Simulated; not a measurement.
# GaF (SMILES [F][Ga]): HSE06/def2-TZVPPD

Aim: the vertical ionisation energy of GaF at HSE06/def2-TZVPPD, from 2 runs. 

Program for the calculation: unnamed code.

30 further runs of the same task are left out: 30 set aside as unsound or not needed.

## 1. Starting point

The species is GaF (2 atoms), meant as a singlet with charge 0. SMILES: `[F][Ga]`. The coordinates come from a PBE0-D4/def2-TZVP relaxation.

Bond lengths: F1–Ga2 1.787 Å.

## 2. A single-point energy at HSE06/def2-TZVPPD

Input file in.yaml:

```yaml
crystal:
  periodic: [false, false, false]
  atoms:
    - symbol: F
      position_ang: [0.000000, -0.000000, 0.006300]
    - symbol: Ga
      position_ang: [-0.000000, 0.000000, 1.792850]
basis:
  gaussian:
    orbitals: def2-TZVPPD.json
magnetization:
  spin_polarized: false
hamiltonian:
  xc: {name: HSE06}
accuracy: high
output: {orbitals: {seedname: orbitals}}
```

The basis set def2-TZVPPD is read from a file made from the Basis Set Exchange's data (not shown).

Command:

```sh
$ dft run in.yaml --threads 1 --pin off --max-ram 3480MiB --events-out events.jsonl --progress --plain --runs-dir runs
```

The program printed:

```text
Warning: RAYON_NUM_THREADS=1 ignored (pool sized by the plan → 1); use --threads N
Functional definition: HSE06
  name "HSE06"
  parameter a = 0.25
  parameter omega = 0.11/bohr
  exchange = pbe_x - a*pbe_x_sr(omega) + a*exact_x_sr(omega)
  correlation = pbe_c
1230 factors; integrals over basis functions are off by at most 4.6e-9 eV
95 factors; integrals over basis functions are off by at most 1.2e-9 eV
mean field evaluation 1: about -55084.9870 eV, gradient 4.4e1 eV
mean field evaluation 2: about -55051.6779 eV, gradient 1.5e2 eV
mean field evaluation 4: about -55087.8733 eV, gradient 6.0e0 eV
mean field evaluation 8: about -55087.9322 eV, gradient 1.4e-1 eV
mean field evaluation 16: about -55087.9322 eV, gradient 8.9e-6 eV
mean field -55087.93224469 eV, -2024.4441700509 hartree, gradient 3.4e-8 eV, S^2 0.000000; 0 other end points of the search recorded, 0 dependent functions left out
reference -55087.93224775 eV, -2024.4441701632 hartree; 20, 20 occupied and 74, 74 virtual orbitals, 1230 factors
Total energy: -55087.93224775 eV, -2024.4441701632 hartree
```

Run time: 3.6 s. Hardware: 1 thread of Arm Neoverse V2, shared host; peak memory 0.21 GiB.

## 3. The doublet cation

Input file run.yaml:

```yaml
basis:
  gaussian:
    orbitals: def2-TZVPPD.json
crystal:
  periodic: [false, false, false]
  atoms:
    - {symbol: F, position_ang: [0.000000, -0.000000, 0.006300]}
    - {symbol: Ga, position_ang: [-0.000000, 0.000000, 1.792850]}
magnetization:
  spin_polarized: true
  initial_magnetization: 1
total_charge: 1
hamiltonian:
  xc: hse06
accuracy: high
output: {orbitals: {seedname: orbitals}}
```

The basis set def2-TZVPPD is read from a file made from the Basis Set Exchange's data (not shown).

Command:

```sh
$ dft run run.yaml --threads 1 --pin off --max-ram 3480MiB --events-out events.jsonl --progress --plain --runs-dir runs
```

The program printed (excerpt; [...] marks lines left out):

```text
Warning: RAYON_NUM_THREADS=1 ignored (pool sized by the plan → 1); use --threads N
[... 6 set-up lines as earlier in the session ...]
1230 factors; integrals over basis functions are off by at most 4.6e-9 eV
95 factors; integrals over basis functions are off by at most 1.2e-9 eV
mean field evaluation 1: about -55057.9615 eV, gradient 8.0e1 eV
mean field evaluation 2: about -54780.9612 eV, gradient 1.7e2 eV
mean field evaluation 4: about -55077.3745 eV, gradient 7.2e0 eV
mean field evaluation 8: about -55077.5022 eV, gradient 1.0e0 eV
mean field evaluation 16: about -55077.5276 eV, gradient 2.7e-4 eV
mean field -55077.52757374 eV, -2024.0618054459 hartree, gradient 6.4e-8 eV, S^2 0.755486; 0 other end points of the search recorded, 0 dependent functions left out
reference -55077.52757786 eV, -2024.0618055972 hartree; 20, 19 occupied and 74, 75 virtual orbitals, 1230 factors
Total energy: -55077.52757786 eV, -2024.0618055972 hartree
```

Run time: 6.6 s. Hardware: 1 thread of Arm Neoverse V2, shared host; peak memory 0.29 GiB.

## 4. Results

Level: HSE06/def2-TZVPPD.

```
                                          quantity           value
                         singlet GaF: total energy  -2024.44417 Eh
                          singlet GaF: HOMO energy        -7.44 eV
                          singlet GaF: LUMO energy        -1.79 eV
                        singlet GaF: HOMO–LUMO gap         5.65 eV
                      doublet cation: total energy  -2024.06181 Eh
doublet cation: HOMO energy (highest over α and β)       -16.32 eV
 doublet cation: LUMO energy (lowest over α and β)       -13.41 eV
                              doublet cation: ⟨S²⟩           0.755
vertical ionisation energy (to the doublet cation)       10.405 eV
```

The vertical ionisation energy comes to 10.40 eV (1004 kJ/mol). The negative HOMO energy of the first species, 7.44 eV, lies 2.97 eV below that difference.
